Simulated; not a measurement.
# Ta6GaN: what a guessed cell relaxes into, part 3 of 3

Aim: relax a trial structure of Ta6GaN and see where it ends.

DFT PBE, scalar-relativistic, plane waves, PAW.

### Step 5. Spin check on a coarse mesh

input.yaml

```yaml
crystal:
  lattice:
    - [0.0, 4.5471471485, 4.5471471485]
    - [4.5471471485, 0.0, 4.5471471485]
    - [4.5471471485, 4.5471471485, 0.0]
  atoms:
    - { symbol: Ta, position: [0.7257550646, 0.2742449354, 0.2742449354], spin: 1.0 }
    - { symbol: Ta, position: [0.2742449354, 0.7257550646, 0.2742449354], spin: 1.0 }
    - { symbol: Ta, position: [0.2742449354, 0.2742449354, 0.7257550646], spin: 1.0 }
    - { symbol: Ta, position: [0.2742449354, 0.7257550646, 0.7257550646], spin: 1.0 }
    - { symbol: Ta, position: [0.7257550646, 0.2742449354, 0.7257550646], spin: 1.0 }
    - { symbol: Ta, position: [0.7257550646, 0.7257550646, 0.2742449354], spin: 1.0 }
    - { symbol: Ga, position: [0.0, 0.0, 0.0] }
    - { symbol: "N", position: [0.5, 0.5, 0.5] }
basis:
  ecutwfc: 420
kpoints:
  mp_grid: { grid: [4, 4, 4] }
hamiltonian:
  xc: pbe
scf:
  occupations: { method: gaussian, width: 0.1 }
  lower_state_search: "off"
output:
  forces: true
  stress: true
  eigenvalues: true
  populations: true
magnetization:
  spin_polarized: true
```

Command:

```console
$ dft run input.yaml --threads 1 --pin off --max-ram 2560MiB --backend cpu --events-out ev --progress --plain --runs-dir out
```

Standard output, shortened:

```text
[...]
SCF converged after 18 iterations
Magnetization: -0.0000 μB (48.0000 up, 48.0000 down)
Absolute magnetization: 0.0000 μB (∫|ρ↑−ρ↓|, with the PAW one-centre terms)
Spin contamination: 0.0000 ħ² per cell (⟨S²⟩ above its minimum at these occupations)
[...]
Free energy (F): -63750.322478 eV
[...]
E sigma→0 (E₀):  -63750.298828 eV
Entropy (-TS):   -0.047298 eV (-5.912 meV/atom)
Fermi energy:    11.118101 eV
[...]
  P = ⅓ Tr σ = -0.0565 GPa (-0.565 kbar)
--- Band table (eV; the first three rows and the last of 16) ---
[...]
--- Löwdin populations: 8 sites ---
  site symbol       q [e]    m [muB]
     0     Ta     12.6004    -0.0000
     1     Ta     12.6004    -0.0000
     2     Ta     12.6004    -0.0000
     3     Ta     12.6004    -0.0000
     4     Ta     12.6004    -0.0000
     5     Ta     12.6004    -0.0000
     6     Ga     14.3835    -0.0000
     7      N      5.4746     0.0000
  spilling = 0.005620 (of n_electrons = 96.000000)
```

Wall time 47 s (1 thread of Intel Xeon at 2.50GHz (Skylake/Cascade Lake), shared host); peak memory 0.58 GiB.

Site by site:

| atom | Löwdin electrons |
| --- | --- |
| Ta1 | 12.60 |
| Ta2 | 12.60 |
| Ta3 | 12.60 |
| Ta4 | 12.60 |
| Ta5 | 12.60 |
| Ta6 | 12.60 |
| Ga7 | 14.38 |
| N8 | 5.47 |

The Löwdin counts miss 0.54 of the 96 electrons, which the atomic orbitals do not span, so they are no charges.

The same cell is solved with trial moments on Ta. The largest site moment that stays is 0.00 μB and the cell's total 0.00 μB. The workflow keeps spin only above 0.25 μB on a site, so the next run goes without spin.

### Step 6. Final relaxation

The end of the coarse run is made exact in the group found at a tolerance of 0.06 Å and reduced to its primitive cell.

input.yaml

```yaml
crystal:
  lattice:
    - [0.0, 4.5471471485, 4.5471471485]
    - [4.5471471485, 0.0, 4.5471471485]
    - [4.5471471485, 4.5471471485, 0.0]
  atoms:
    - { symbol: Ta, position: [0.7257550646, 0.2742449354, 0.2742449354] }
    - { symbol: Ta, position: [0.2742449354, 0.7257550646, 0.2742449354] }
    - { symbol: Ta, position: [0.2742449354, 0.2742449354, 0.7257550646] }
    - { symbol: Ta, position: [0.2742449354, 0.7257550646, 0.7257550646] }
    - { symbol: Ta, position: [0.7257550646, 0.2742449354, 0.7257550646] }
    - { symbol: Ta, position: [0.7257550646, 0.7257550646, 0.2742449354] }
    - { symbol: Ga, position: [0.0, 0.0, 0.0] }
    - { symbol: "N", position: [0.5, 0.5, 0.5] }
basis:
  ecutwfc: 420
kpoints:
  mp_grid: { grid: [8, 8, 8] }
hamiltonian:
  xc: pbe
scf:
  occupations: { method: gaussian, width: 0.1 }
output:
  forces: true
  stress: true
  eigenvalues: true
relax:
  adjacent_minimum: "off"
  f_tol: 0.01
  max_steps: 80
  cell: { stress_tol: 0.05 }
```

Command:

```console
$ dft run input.yaml --threads 1 --pin off --max-ram 2560MiB --backend cpu --events-out ev --progress --plain --runs-dir out
```

Standard output, shortened:

```text
Warning: RAYON_NUM_THREADS=1 ignored (pool sized by the plan → 1); use --threads N
[...]
[... 5 set-up lines as earlier in the session ...]
[...]
Crystal: 8 atoms, lattice volume = 188.039 Å³
[...]
    - { symbol: Ta, position: [0.27424493540000006, 0.7257550646000002, 0.27424493540000006] }
    - { symbol: Ta, position: [0.27424493540000006, 0.27424493540000006, 0.7257550646000002] }
    - { symbol: Ta, position: [0.27424493540000006, 0.7257550646000002, 0.7257550646000003] }
    - { symbol: Ta, position: [0.7257550646000002, 0.27424493540000006, 0.7257550646000003] }
    - { symbol: Ta, position: [0.7257550646000002, 0.7257550646000002, 0.27424493540000006] }
    - { symbol: Ga, position: [0.0, 0.0, 0.0] }
    - { symbol: N, position: [0.5, 0.5, 0.5] }
```

Run time: 89 s. Hardware: 1 thread of Intel Xeon at 2.50GHz (Skylake/Cascade Lake), shared host; peak memory 0.62 GiB.

Relaxation path:

```
step  E - E(step 1) (eV/cell)  largest force component (eV/Å)  pressure (GPa)  volume (Å³)
   1                   0.0000                          0.0064            0.04       188.04
   2                   0.0000                          0.0063            0.04       188.04
```

Step 1 is the start. Step 2 repeats the geometry before it on a plane-wave basis chosen anew for that cell, so its energy need not be comparable with the rows above.

Lengths and angles in the start's conventional setting:

|  | before | after | change |
| --- | --- | --- | --- |
| a (Å) | 9.094 | 9.094 | 0.0 % |
| b (Å) | 9.094 | 9.094 | 0.0 % |
| c (Å) | 9.094 | 9.094 | 0.0 % |
| volume (Å³/atom) | 23.50 | 23.50 | 0.0 % |
| shortest distance (Å) | 2.053 | 2.053 | 0.0 % |
| space group (0.01 Å) | Fm-3m | Fm-3m | same |

The run keeps the 48 symmetry operations of the start, so it could not have lowered the symmetry.

### Step 7. Outcome

The summary covers parts 1 to 3. Changes of volume or cell count from the first structure of part 1.

| quantity | value |
| --- | --- |
| symmetry at the end (tolerance 0.05 Å) | space group Fm-3m (No. 225) |
| conventional cell | a = 9.094 Å, b = 9.094 Å, c = 9.094 Å, α = 90.00°, β = 90.00°, γ = 90.00° |
| volume | 23.50 Å³/atom |
| energy over the elements (uncorrected; H, N, O, F and Cl as molecules) | +1.29 eV/atom |
| gap on the mesh | none (metal) |

What this shows: The space group Fm-3m (No. 225) is kept, and the volume per atom shrinks by 19.7 % from the first guess. With a positive formation energy it can't be a ground state. No finished test with a distortion of lower symmetry is shown, so the end may be a saddle point. The runs treat Ta without spin-orbit coupling. Other magnetic orders were not searched.
